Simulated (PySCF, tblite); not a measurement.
# C5H5NO: tautomers, NMR shifts, electronic excitations

Wanted: tautomers, NMR shifts, electronic excitations for C5H5NO (`Oc1cccnc1`).

Programs: tblite 0.8.0 and PySCF 2.14.0, with routines of our own; each step states its level. All values are computed. Atoms count from 0.

## (1) The system as given

12 atoms, charge 0, multiplicity 1; geometry from: start built from the parent or by distance geometry.

## (2) Geometry optimisation with GFN2-xTB

What the job is given:

```
{"job": {"kind": "relax", "xc": "GFN2-xTB", "basis": "xTB"}, "charge": 0, "multiplicity": 1}
O      2.279900     0.455900    -0.499000
C      0.934900     0.103300    -0.275500
C     -0.001600     1.083200    -0.058600
C     -1.307500     0.726500     0.152800
C     -1.615800    -0.657200     0.226600
N     -0.691800    -1.590000     0.022600
C      0.601700    -1.246300    -0.214600
H      2.908800     0.498800     0.324200
H      0.273600     2.112700    -0.104200
H     -2.107400     1.445200     0.334600
H     -2.649600    -0.925100     0.397200
H      1.377100    -2.008300    -0.358100
```

Run with:

```sh
$ OMP_NUM_THREADS=1 python redox_run.py task.json out
```

This one command runs all jobs of the session in turn.

The log of the run:

```text
step      E/eV     max force
  0    -549.75889    2.622
  1    -549.96073    1.004
  2    -550.01029    0.857
  3    -550.05220    0.497
  4    -550.07422    0.374
  5    -550.08083    0.260
  6    -550.08668    0.188
  7    -550.08893    0.118
  8    -550.09004    0.088
  9    -550.09075    0.072
 10    -550.09145    0.102
 11    -550.09204    0.088
 12    -550.09267    0.085
 13    -550.09356    0.106
 14    -550.09505    0.145
 15    -550.09777    0.288
 16    -550.10196    0.496
 17    -550.11151    0.514
 18    -550.14260    0.734
 19    -550.11427    2.043
 20    -550.11867    2.283
 21    -550.17868    0.521
 22    -550.20883    0.387
 23    -550.23742    1.110
 24    -550.25723    0.668
 25    -550.29843    0.701
 26    -550.30933    0.294
 27    -550.32336    0.254
 28    -550.33038    0.295
 29    -550.33291    0.168
 30    -550.33600    0.177
 31    -550.33810    0.128
 32    -550.34039    0.116
 33    -550.34250    0.107
 34    -550.34414    0.103
 35    -550.34561    0.101
 36    -550.34694    0.086
 37    -550.34803    0.107
 38    -550.34875    0.077
 39    -550.34943    0.076
 40    -550.35020    0.094
 41    -550.35105    0.077
 42    -550.35165    0.055
 43    -550.35197    0.046
 44    -550.35218    0.038
 45    -550.35235    0.031
 46    -550.35249    0.025
 47    -550.35260    0.028
 48    -550.35273    0.039
 49    -550.35286    0.043
 50    -550.35298    0.033
 51    -550.35304    0.020
 52    -550.35308    0.018
 53    -550.35311    0.018
 54    -550.35315    0.020
 55    -550.35319    0.020
 56    -550.35322    0.018
 57    -550.35324    0.015
 58    -550.35326    0.008
```

The steps of the relaxation: (not every step is listed)

```csv
step,energy from step 0 (eV),largest force (eV/Å)
0,0.0000,2.6224
1,-0.2018,1.0035
2,-0.2514,0.8571
3,-0.2933,0.4968
4,-0.3153,0.3736
5,-0.3219,0.2601
6,-0.3278,0.1880
7,-0.3300,0.1183
8,-0.3312,0.0875
12,-0.3338,0.0853
16,-0.3431,0.4964
20,-0.3598,2.2832
24,-0.4983,0.6684
28,-0.5715,0.2953
32,-0.5815,0.1157
36,-0.5881,0.0863
40,-0.5913,0.0939
44,-0.5933,0.0382
48,-0.5938,0.0391
52,-0.5942,0.0179
53,-0.5942,0.0185
54,-0.5943,0.0199
55,-0.5943,0.0196
56,-0.5943,0.0184
57,-0.5944,0.0150
58,-0.5944,0.0081
```

Distances of close pairs at the start and the end, largest changes first:

```csv
bond,before (Å),after (Å),change (Å)
O0–H7,1.037,0.965,-0.072
O0–C1,1.408,1.357,-0.051
N5–C6,1.359,1.319,-0.040
C3–C4,1.420,1.388,-0.031
C1–C2,1.373,1.393,+0.021
C2–H8,1.067,1.079,+0.012
C2–C3,1.370,1.382,+0.012
C3–H9,1.091,1.079,-0.012
```

The end geometry stands in the next job.

## (3) Vibrational analysis with GFN2-xTB

What the job is given:

```
{"job": {"kind": "ir", "xc": "GFN2-xTB", "basis": "xTB"}, "charge": 0, "multiplicity": 1}
O      2.260609     0.645810    -0.246354
C      0.978756     0.222678    -0.109159
C     -0.042881     1.165025    -0.012269
C     -1.342978     0.716905     0.127403
C     -1.577151    -0.650830     0.167036
N     -0.612288    -1.548291     0.076193
C      0.629920    -1.125381    -0.059014
H      2.854299    -0.113123    -0.301586
H      0.201387     2.215388    -0.045797
H     -2.159617     1.417503     0.205704
H     -2.576187    -1.049401     0.276402
H      1.388528    -1.897654    -0.130615
```

The log of the run:

```text
mode    cm-1     km/mol
  1     208.3      0.45
  2     372.7     28.80
  3     374.7     13.10
  4     443.6    118.39
  5     484.3     32.51
  6     516.2      5.25
  7     602.9      2.65
  8     683.1      2.94
  9     786.5     26.31
 10     841.1     13.68
 11     884.0      0.02
 12     902.4      1.86
 13     922.8      0.70
 14    1004.9     10.07
 15    1087.7      3.00
 16    1121.6      7.14
 17    1147.5    139.84
 18    1194.1      6.35
 19    1267.7     36.95
 20    1272.8    122.88
 21    1304.9     36.30
 22    1423.7    159.64
 23    1460.1     45.06
 24    1573.5     11.45
 25    1583.1     43.91
 26    3026.4     44.38
 27    3069.9     21.73
 28    3091.7     25.91
 29    3103.6     26.77
 30    3512.4     26.10
ZPE 234.875  H(298)-E 251.891  G(298)-E 158.665 kJ/mol  S 312.68 J/(mol K)
```

Which atoms move in the most intense modes:

```csv
cm⁻¹,km/mol,atoms
444,118.4,H7 77 %
1148,139.8,"H7 57 %, H8 17 %"
1268,37.0,"H11 41 %, H10 22 %"
1273,122.9,"C1 33 %, H9 14 %, O0 12 %, C2 11 %"
1424,159.6,"C1 27 %, N5 20 %, C6 10 %"
1460,45.1,"C3 21 %, C1 19 %, C4 12 %"
1583,43.9,"C2 27 %, C6 22 %, C3 20 %, N5 13 %"
3026,44.4,H11 93 %
```

## (4) Optimising the geometry at PBE0-D3(BJ)/def2-SVP

The job, as its differences from that of step 3:

```diff
@@ -1,2 +1,2 @@
-{"job": {"kind": "ir", "xc": "GFN2-xTB", "basis": "xTB"}, "charge": 0, "multiplicity": 1}
+{"job": {"xc": "PBE0", "basis": "def2-SVP", "d3": "d3bj", "grid": 1, "kind": "geom"}, "charge": 0, "multiplicity": 1}
 O      2.260609     0.645810    -0.246354
```

The log of the run:

```text
step   0  E = -322.91092181  max force = 0.012774
step   1  E = -322.91201150  max force = 0.001704
step   2  E = -322.91202461  max force = 0.000294
optimisation converged
```

Wall time 26 s (1 thread of Arm Neoverse N1, shared host).

The steps of the relaxation:

```csv
step,energy from step 0 (eV),largest force component (eV/Å)
0,0.0000,0.6569
1,-0.0297,0.0876
2,-0.0300,0.0151
```

Close pairs (by a distance rule), those that changed most:

```csv
bond,before (Å),after (Å),change (Å)
C6–H11,1.085,1.100,+0.015
C4–H10,1.081,1.095,+0.014
C3–H9,1.079,1.092,+0.014
C2–H8,1.079,1.092,+0.013
O0–C1,1.357,1.346,-0.011
C4–N5,1.321,1.329,+0.008
C1–C6,1.393,1.402,+0.008
C3–C4,1.388,1.396,+0.008
```

The final coordinates are the input of the step that follows.

```csv
at the end point,value
point group (found at 0.08 Å tolerance),Cs
"rotational constants (GHz, main isotopes)","5.850, 2.704, 1.849"
dipole moment (D),1.39
```

## (5) Harmonic vibrations (C₅H₅NO): PBE0-D3(BJ)/def2-SVP

What the job is given:

```
{"job": {"xc": "PBE0", "basis": "def2-SVP", "d3": "d3bj", "grid": 2, "kind": "hessian"}, "charge": 0, "multiplicity": 1}
O      2.263299     0.635147    -0.207146
C      0.988209     0.218828    -0.093651
C     -0.032373     1.168849    -0.016256
C     -1.341972     0.720731     0.104634
C     -1.590015    -0.652794     0.143747
N     -0.620050    -1.558591     0.067427
C      0.631284    -1.135746    -0.048669
H      2.845955    -0.131414    -0.251239
H      0.218671     2.231111    -0.050960
H     -2.168184     1.432312     0.169878
H     -2.613271    -1.031528     0.241211
H      1.416102    -1.903969    -0.111915
```

The log of the run:

```text
coarse grid: 10680 points
cycle   1  E = -322.7979740994  dE =  1.247e+00  |g| = 5.673e-01  |ddm| = 4.022e+00
cycle   2  E = -322.7493562069  dE =  4.862e-02  |g| = 7.731e-01  |ddm| = 1.284e+00
cycle   3  E = -322.8620386722  dE = -1.127e-01  |g| = 8.894e-02  |ddm| = 7.311e-01
cycle   4  E = -322.8636878146  dE = -1.649e-03  |g| = 3.157e-02  |ddm| = 1.027e-01
cycle   5  E = -322.8639050250  dE = -2.172e-04  |g| = 1.071e-02  |ddm| = 4.091e-02
cycle   6  E = -322.8639309071  dE = -2.588e-05  |g| = 4.679e-03  |ddm| = 1.706e-02
cycle   7  E = -322.8639363318  dE = -5.425e-06  |g| = 1.055e-03  |ddm| = 5.540e-03
final grid: 105104 points
cycle   8  E = -322.9120228734  dE = -2.106e-05  |g| = 8.169e-03  |ddm| = 3.205e-02
cycle   9  E = -322.9120061058  dE =  1.677e-05  |g| = 1.218e-02  |ddm| = 1.937e-02
cycle  10  E = -322.9120379448  dE = -3.184e-05  |g| = 1.331e-03  |ddm| = 1.192e-02
cycle  11  E = -322.9120383786  dE = -4.338e-07  |g| = 3.427e-04  |ddm| = 1.711e-03
cycle  12  E = -322.9120384056  dE = -2.697e-08  |g| = 1.181e-04  |ddm| = 4.737e-04
cycle  13  E = -322.9120384089  dE = -3.364e-09  |g| = 2.120e-05  |ddm| = 1.398e-04
cycle  14  E = -322.9120384090  dE = -7.162e-11  |g| = 1.025e-05  |ddm| = 2.702e-05
cycle  15  E = -322.9120384090  dE = -2.524e-11  |g| = 1.812e-06  |ddm| = 1.118e-05
converged SCF energy = -322.9120384090

mode    cm-1
  1     233.2
  2     393.8
  3     401.2
  4     430.4
  5     533.2
  6     556.1
  7     635.0
  8     730.4
  9     829.8
 10     858.4
 11     906.2
 12     947.9
 13    1005.5
 14    1028.9
 15    1075.7
 16    1123.5
 17    1197.6
 18    1231.5
 19    1342.5
 20    1356.5
 21    1380.5
 22    1497.2
 23    1545.5
 24    1666.9
 25    1694.1
 26    3132.3
 27    3187.3
 28    3220.0
 29    3234.1
 30    3873.2
ZPE 246.721  H(298)-E 263.112  G(298)-E 170.909 kJ/mol  S 309.25 J/(mol K)
```

Run time: 7 min. Hardware: 1 thread of Arm Neoverse N1, shared host; peak memory 1.7 GiB.

Zero-point energy 246.72 kJ/mol (xTB gave 234.88).

## (6) Single point (C5H5NO): PBE0-D3(BJ)/def2-TZVP

Geometry: PBE0-D3(BJ)/def2-SVP.

The job, as its differences from that of step 5:

```diff
@@ -1,2 +1,2 @@
-{"job": {"xc": "PBE0", "basis": "def2-SVP", "d3": "d3bj", "grid": 2, "kind": "hessian"}, "charge": 0, "multiplicity": 1}
+{"job": {"kind": "sp", "xc": "PBE0", "basis": "def2-TZVP", "d3": "d3bj", "grid": 2}, "charge": 0, "multiplicity": 1}
 O      2.263299     0.635147    -0.207146
```

The log of the run:

```text
coarse grid: 10680 points
cycle   1  E = -323.2123710054  dE =  1.294e+00  |g| = 5.961e-01  |ddm| = 2.997e+00
cycle   2  E = -323.1573887661  dE =  5.498e-02  |g| = 8.290e-01  |ddm| = 1.544e+00
cycle   3  E = -323.2796924511  dE = -1.223e-01  |g| = 9.733e-02  |ddm| = 9.405e-01
cycle   4  E = -323.2814412908  dE = -1.749e-03  |g| = 3.900e-02  |ddm| = 9.876e-02
cycle   5  E = -323.2817776525  dE = -3.364e-04  |g| = 1.003e-02  |ddm| = 3.261e-02
cycle   6  E = -323.2817953101  dE = -1.766e-05  |g| = 5.885e-03  |ddm| = 1.634e-02
cycle   7  E = -323.2818038502  dE = -8.540e-06  |g| = 9.094e-04  |ddm| = 6.013e-03
final grid: 105104 points
cycle   8  E = -323.2662873206  dE = -5.879e-05  |g| = 8.502e-03  |ddm| = 8.230e-02
cycle   9  E = -323.2662697577  dE =  1.756e-05  |g| = 1.256e-02  |ddm| = 2.061e-02
cycle  10  E = -323.2663019027  dE = -3.215e-05  |g| = 1.618e-03  |ddm| = 1.235e-02
cycle  11  E = -323.2663024452  dE = -5.426e-07  |g| = 5.313e-04  |ddm| = 1.718e-03
cycle  12  E = -323.2663025073  dE = -6.206e-08  |g| = 2.026e-04  |ddm| = 5.626e-04
cycle  13  E = -323.2663025166  dE = -9.323e-09  |g| = 4.088e-05  |ddm| = 2.564e-04
converged SCF energy = -323.2663025166
```

It took 23 s on 1 thread of Arm Neoverse N1, shared host.

## (7) Single point (C₅H₅NO): PBE0-D3(BJ)/def2-TZVP in tetrahydrofuran

Geometry: PBE0-D3(BJ)/def2-SVP.

The job, as its differences from that of step 6:

```diff
@@ -1,2 +1,2 @@
-{"job": {"kind": "sp", "xc": "PBE0", "basis": "def2-TZVP", "d3": "d3bj", "grid": 2}, "charge": 0, "multiplicity": 1}
+{"job": {"kind": "sp", "xc": "PBE0", "basis": "def2-TZVP", "d3": "d3bj", "grid": 2, "solvent": "tetrahydrofuran"}, "charge": 0, "multiplicity": 1}
 O      2.263299     0.635147    -0.207146
```

The log of the run:

```text
final grid: 105104 points
cycle   1  E = -323.2762856801  dE = -8.943e-04  |g| = 3.618e-02  |ddm| = 3.906e-01
cycle   2  E = -323.2758291867  dE =  4.565e-04  |g| = 5.867e-02  |ddm| = 1.494e-01
cycle   3  E = -323.2766085201  dE = -7.793e-04  |g| = 5.777e-03  |ddm| = 6.949e-02
cycle   4  E = -323.2766155315  dE = -7.011e-06  |g| = 1.751e-03  |ddm| = 6.845e-03
cycle   5  E = -323.2766162487  dE = -7.172e-07  |g| = 5.867e-04  |ddm| = 2.892e-03
cycle   6  E = -323.2766163222  dE = -7.351e-08  |g| = 2.438e-04  |ddm| = 1.261e-03
cycle   7  E = -323.2766163364  dE = -1.417e-08  |g| = 4.297e-05  |ddm| = 2.870e-04
cycle   8  E = -323.2766163368  dE = -3.743e-10  |g| = 2.247e-05  |ddm| = 8.904e-05
converged SCF energy = -323.2766163368
```

Wall time 24 s (1 thread of Arm Neoverse N1, shared host).

## (8) Optimising the geometry with GFN2-xTB

This step treats C₅H₅NO, `O=C1C=NC=CC1`.

What the job is given:

```
{"job": {"kind": "relax", "xc": "GFN2-xTB", "basis": "xTB"}, "charge": 0, "multiplicity": 1}
O      1.877100    -1.698200     0.054300
C      0.972400    -0.780800     0.005700
C      1.479200     0.578000     0.001900
N      0.686000     1.630400    -0.055000
C     -0.714200     1.377800    -0.030200
C     -1.271400     0.177700    -0.025300
C     -0.475700    -1.077000     0.011400
H      2.541900     0.768200     0.009400
H     -1.359800     2.229100    -0.070400
H     -2.368300     0.136200    -0.020500
H     -0.642700    -1.714700    -0.892600
H     -0.722300    -1.627900     0.959300
```

The log of the run:

```text
step      E/eV     max force
  0    -548.85191    5.298
  1    -549.06865    4.473
  2    -549.21091    1.129
  3    -549.23848    0.548
  4    -549.27449    0.587
  5    -549.28515    0.306
  6    -549.29324    0.210
  7    -549.29887    0.254
  8    -549.30238    0.181
  9    -549.30355    0.084
 10    -549.30412    0.068
 11    -549.30455    0.082
 12    -549.30483    0.050
 13    -549.30494    0.032
 14    -549.30501    0.026
 15    -549.30505    0.025
 16    -549.30508    0.016
 17    -549.30510    0.011
 18    -549.30511    0.012
 19    -549.30512    0.009
```

Relaxation path:

```csv
step,energy from step 0 (eV),largest force (eV/Å)
0,0.0000,5.2978
1,-0.2167,4.4733
2,-0.3590,1.1294
3,-0.3866,0.5482
4,-0.4226,0.5866
5,-0.4332,0.3057
6,-0.4413,0.2100
7,-0.4470,0.2544
8,-0.4505,0.1806
9,-0.4516,0.0836
10,-0.4522,0.0678
11,-0.4526,0.0819
12,-0.4529,0.0499
13,-0.4530,0.0324
14,-0.4531,0.0261
15,-0.4531,0.0248
16,-0.4532,0.0162
17,-0.4532,0.0111
18,-0.4532,0.0121
19,-0.4532,0.0093
```

Close pairs (by a distance rule), those that changed most:

```csv
bond,before (Å),after (Å),change (Å)
O0–C1,1.289,1.213,-0.077
N3–C4,1.423,1.375,-0.048
C2–N3,1.319,1.276,-0.043
C1–C6,1.478,1.514,+0.036
C6–H11,1.124,1.097,-0.027
C1–C2,1.450,1.477,+0.027
C6–H10,1.119,1.097,-0.022
C5–H9,1.098,1.080,-0.017
```

The next job starts from the end point, and lists it.

## (9) Infrared spectrum with GFN2-xTB

What the job is given:

```
{"job": {"kind": "ir", "xc": "GFN2-xTB", "basis": "xTB"}, "charge": 0, "multiplicity": 1}
O      1.847130    -1.724334     0.055105
C      1.042010    -0.817922     0.025781
C      1.445610     0.602536    -0.004065
N      0.648493     1.598552    -0.037145
C     -0.710964     1.392468    -0.046802
C     -1.276523     0.179018    -0.023401
C     -0.453163    -1.055727     0.017219
H      2.508849     0.811462     0.002535
H     -1.289754     2.304335    -0.074291
H     -2.350121     0.058722    -0.031201
H     -0.695898    -1.699557    -0.836898
H     -0.713273    -1.650922     0.901108
```

The log of the run:

```text
mode    cm-1     km/mol
  1      62.5     11.45
  2     233.7      0.01
  3     389.8     19.75
  4     437.4     16.45
  5     486.9     11.07
  6     527.4     10.42
  7     573.6      1.95
  8     743.4      9.89
  9     782.8     13.44
 10     816.4      9.23
 11     901.4      2.14
 12     921.1     19.07
 13     923.1      5.70
 14    1009.1      3.72
 15    1049.8     21.60
 16    1087.5      1.89
 17    1176.3      5.52
 18    1193.2      6.07
 19    1257.3      0.23
 20    1298.7      1.73
 21    1345.1      6.52
 22    1367.6     62.82
 23    1557.6     76.01
 24    1659.9     10.81
 25    1720.1    337.57
 26    2906.3      0.99
 27    2940.3      2.13
 28    3046.5     12.03
 29    3069.5      9.76
 30    3084.8     37.02
ZPE 230.692  H(298)-E 248.778  G(298)-E 152.865 kJ/mol  S 321.70 J/(mol K)
```

The strongest bands and the atoms that carry them (share of the mass-weighted mode):

```csv
cm⁻¹,km/mol,atoms
390,19.8,"C1 27 %, N3 26 %, C4 16 %"
437,16.4,"O0 42 %, C6 19 %, C1 12 %"
921,19.1,"C6 23 %, N3 19 %, C2 18 %, C4 15 %"
1050,21.6,"H9 27 %, C4 18 %, C2 11 %"
1368,62.8,"H10 45 %, H11 45 %"
1558,76.0,"C2 26 %, C5 25 %, N3 22 %, C4 21 %"
1720,337.6,"C1 61 %, O0 37 %"
3085,37.0,"H8 75 %, H9 17 %"
```

## (10) Geometry optimisation at PBE0-D3(BJ)/def2-SVP

This step treats C₅H₅NO, `O=C1C=NC=CC1`.

The job, as its differences from that of step 9:

```diff
@@ -1,2 +1,2 @@
-{"job": {"kind": "ir", "xc": "GFN2-xTB", "basis": "xTB"}, "charge": 0, "multiplicity": 1}
+{"job": {"xc": "PBE0", "basis": "def2-SVP", "d3": "d3bj", "grid": 1, "kind": "geom"}, "charge": 0, "multiplicity": 1}
 O      1.847130    -1.724334     0.055105
```

The log of the run:

```text
step   0  E = -322.87162855  max force = 0.011569
step   1  E = -322.87302702  max force = 0.002320
step   2  E = -322.87285577  max force = 0.001985
step   3  E = -322.87303660  max force = 0.000567
step   4  E = -322.87292282  max force = 0.002178
step   5  E = -322.87307646  max force = 0.000440
step   6  E = -322.87308496  max force = 0.000366
optimisation converged
```

Run time: 66 s. Hardware: 1 thread of Arm Neoverse N1, shared host.

Step by step: (the energy doesn't fall at every step)

```csv
step,energy from step 0 (eV),largest force component (eV/Å)
0,0.0000,0.5949
1,-0.0381,0.1193
2,-0.0334,0.1021
3,-0.0383,0.0292
4,-0.0352,0.1120
5,-0.0394,0.0226
6,-0.0396,0.0188
```

Distances of close pairs at the start and the end, largest changes first:

```csv
bond,before (Å),after (Å),change (Å)
N3–C4,1.375,1.396,+0.021
C2–H7,1.084,1.099,+0.015
C5–H9,1.080,1.093,+0.013
C1–C2,1.477,1.490,+0.013
C4–H8,1.080,1.093,+0.013
C6–H10,1.097,1.106,+0.009
C6–H11,1.097,1.106,+0.009
C4–C5,1.339,1.343,+0.004
```

The next job starts from the end point, and lists it.

```csv
at the end point,value
point group (found at 0.08 Å tolerance),Cs
"rotational constants (GHz, main isotopes)","5.317, 2.788, 1.849"
dipole moment (D),2.86
```

## (11) Harmonic vibrations (C₅H₅NO, O=C1C=NC=CC1): PBE0-D3(BJ)/def2-SVP

What the job is given:

```
{"job": {"xc": "PBE0", "basis": "def2-SVP", "d3": "d3bj", "grid": 2, "kind": "hessian"}, "charge": 0, "multiplicity": 1}
O      1.881798    -1.673784     0.053691
C      1.051153    -0.794098     0.030633
C      1.448602     0.641203     0.002854
N      0.630760     1.625030    -0.038684
C     -0.743822     1.380201    -0.054528
C     -1.289375     0.152886    -0.025651
C     -0.437245    -1.066233     0.021048
H      2.530051     0.836275     0.015612
H     -1.366288     2.277756    -0.091961
H     -2.376260     0.035641    -0.037500
H     -0.653030    -1.732881    -0.834373
H     -0.674582    -1.682922     0.907420
```

The log of the run:

```text
coarse grid: 10680 points
cycle   1  E = -322.6918724937  dE =  1.190e+00  |g| = 7.836e-01  |ddm| = 3.937e+00
cycle   2  E = -322.2428593712  dE =  4.490e-01  |g| = 1.675e+00  |ddm| = 3.733e+00
cycle   3  E = -322.8187887825  dE = -5.759e-01  |g| = 1.276e-01  |ddm| = 2.923e+00
cycle   4  E = -322.8210837678  dE = -2.295e-03  |g| = 9.289e-02  |ddm| = 2.185e-01
cycle   5  E = -322.8229160180  dE = -1.832e-03  |g| = 3.178e-02  |ddm| = 1.100e-01
cycle   6  E = -322.8231541062  dE = -2.381e-04  |g| = 6.279e-03  |ddm| = 3.384e-02
cycle   7  E = -322.8231613723  dE = -7.266e-06  |g| = 2.642e-03  |ddm| = 9.098e-03
final grid: 105104 points
cycle   8  E = -322.8730811837  dE = -6.324e-07  |g| = 1.263e-02  |ddm| = 2.584e-02
cycle   9  E = -322.8729692576  dE =  1.119e-04  |g| = 2.636e-02  |ddm| = 4.084e-02
cycle  10  E = -322.8731154227  dE = -1.462e-04  |g| = 1.408e-03  |ddm| = 2.960e-02
cycle  11  E = -322.8731158586  dE = -4.358e-07  |g| = 3.617e-04  |ddm| = 1.698e-03
cycle  12  E = -322.8731158872  dE = -2.866e-08  |g| = 1.485e-04  |ddm| = 5.005e-04
cycle  13  E = -322.8731158930  dE = -5.748e-09  |g| = 3.057e-05  |ddm| = 1.793e-04
cycle  14  E = -322.8731158931  dE = -1.405e-10  |g| = 1.871e-05  |ddm| = 4.765e-05
cycle  15  E = -322.8731158932  dE = -8.151e-11  |g| = 4.117e-06  |ddm| = 1.967e-05
converged SCF energy = -322.8731158932

mode    cm-1
  1      57.0
  2     279.2
  3     435.7
  4     448.7
  5     507.6
  6     547.9
  7     596.0
  8     767.8
  9     772.9
 10     862.0
 11     946.8
 12     980.9
 13     982.0
 14    1003.9
 15    1047.1
 16    1167.1
 17    1216.0
 18    1253.0
 19    1338.9
 20    1353.5
 21    1359.5
 22    1423.6
 23    1663.5
 24    1730.8
 25    1846.1
 26    3050.4
 27    3090.3
 28    3160.9
 29    3207.1
 30    3226.7
ZPE 241.185  H(298)-E 258.705  G(298)-E 163.721 kJ/mol  S 318.58 J/(mol K)
```

It took 7.1 min on 1 thread of Arm Neoverse N1, shared host; peak memory 1.7 GiB.

Zero-point energy 241.19 kJ/mol (xTB gave 230.69).

(Continued in part 2 of 3.)
